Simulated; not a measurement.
# RbAg2: from a guess to a relaxed structure

Where does this trial cell of RbAg2 go when cell and atoms are let free?

Computed with an electronic-structure code (DFT PBE, scalar-relativistic, plane waves, PAW, unless a step's input says otherwise).

2 further runs of the same task are left out: 1 that didn't finish, 1 set aside as unsound or not needed.

## Step 1: The system as given

The structure is cubic, space group F-43m (No. 216). Conventional cell: a = 6.763 Å, b = 6.763 Å, c = 6.763 Å, α = 90.00°, β = 90.00°, γ = 90.00°. Rb (site symmetry -43m) has 4 Ag at 2.93 Å as nearest neighbours. Ag (site symmetry -43m) is surrounded by 4 Rb at 2.93 Å and 4 Ag at 2.93 Å. Around Ag (site symmetry -43m) lie 4 Ag at 2.93 Å.

Structure file:

```xyz
3
Lattice="0.0000 3.3816 3.3816 3.3816 0.0000 3.3816 3.3816 3.3816 0.0000" Properties=species:S:1:pos:R:3 pbc="T T T"
Rb    0.0000    0.0000    0.0000
Ag    1.6908    1.6908    1.6908
Ag    3.3816    3.3816    3.3816
```

The cell is invented: species swapped into a database cell of Cu2Se (F-43m, No. 216), with Ag on the Cu sites and Rb on the Se sites. Its size is a rough estimate.

## Step 2: A first look at the guess

input.yaml

```yaml
crystal:
  lattice:
    - [0.0, 3.38163639, 3.38163639]
    - [3.38163639, 0.0, 3.38163639]
    - [3.38163639, 3.38163639, 0.0]
  atoms:
    - { symbol: Rb, position: [0.0, 0.0, 0.0] }
    - { symbol: Ag, position: [0.25, 0.25, 0.25] }
    - { symbol: Ag, position: [0.5, 0.5, 0.5] }
basis:
  ecutwfc: 420
kpoints:
  mp_grid: { grid: [4, 4, 4] }
hamiltonian:
  xc: pbe
scf:
  occupations: { method: gaussian, width: 0.1 }
  lower_state_search: "off"
output:
  forces: true
  stress: true
  eigenvalues: true
```

Launch:

```bash
$ dft run input.yaml --threads 1 --pin off --max-ram 2048MiB --backend cpu --events-out ev --progress --plain --runs-dir out
```

The log of the run (excerpt; [...] marks lines left out):

```text
Warning: RAYON_NUM_THREADS=1 ignored (pool sized by the plan → 1); use --threads N
[...]
Pseudopotentials: kind: paw
Pseudopotential: Rb, paw, valence charge 9, recommended cutoff 420 eV (normal), Rb.paw
Pseudopotential: Ag, paw, valence charge 19, recommended cutoff 420 eV (normal), Ag.paw
Functional definition: PBE
[...]
Crystal: 3 atoms, lattice volume = 77.341 Å³
Basis set: ecut = 420 eV, 1459 PW (Γ), exchange–correlation on 64×64×64 points (8 copies of the dense FFT grid, shifted against one another)
Bands: 29, of which v1, the nominal top of the filled ones, is band 24 counted from 1 (23 counted from 0)
Symmetry: 24 space group operations
Space group: F-43m (ITA 216), of the structure as read, at distance tolerance 4.3e-5 Å
[...]
SCF iter   8: F=-18446.794986 eV  HF=-18446.794986 eV  |F-HF|=1.26e-8  |Δ(HF+E_count)|=   1.17e-8  Δρ=3.42e-6  dr2=1.82e-8  ethr=2.13e-10  ⟨swp⟩=6.2  Hψ=891  notcnv=0
[...]
SCF converged after 8 iterations
Free energy (F): -18446.794986 eV
[...]
E sigma→0 (E₀):  -18446.787379 eV
Entropy (-TS):   -0.015213 eV (-5.071 meV/atom)
Fermi energy:    10.167304 eV
[...]
--- Forces (eV/Å), atoms counted from 1 ---
  atom   1  Rb    -0.00000000    -0.00000000    -0.00000000
  atom   2  Ag     0.00000000    -0.00000000     0.00000000
  atom   3  Ag    -0.00000000     0.00000000     0.00000000
[...]
--- Stress (GPa, compression-positive) ---
       10.329130      -0.000000       0.000000
        0.000000      10.329130      -0.000000
        0.000000      -0.000000      10.329130
  P = ⅓ Tr σ = 10.3291 GPa (103.291 kbar)
--- Band table (eV; the first three rows and the last of 8) ---
[... band rows left out ...]
[...]
```

It took 1.9 s on 1 thread of Arm Neoverse V1, shared host; peak memory 0.3 GiB.

From the probe: pressure 10.3 GPa, largest force 0.00 eV/Å, gap on this mesh none (metal). A guess like this is first relaxed loosely on the coarse mesh.

(Part 1 of 3 ends here.)
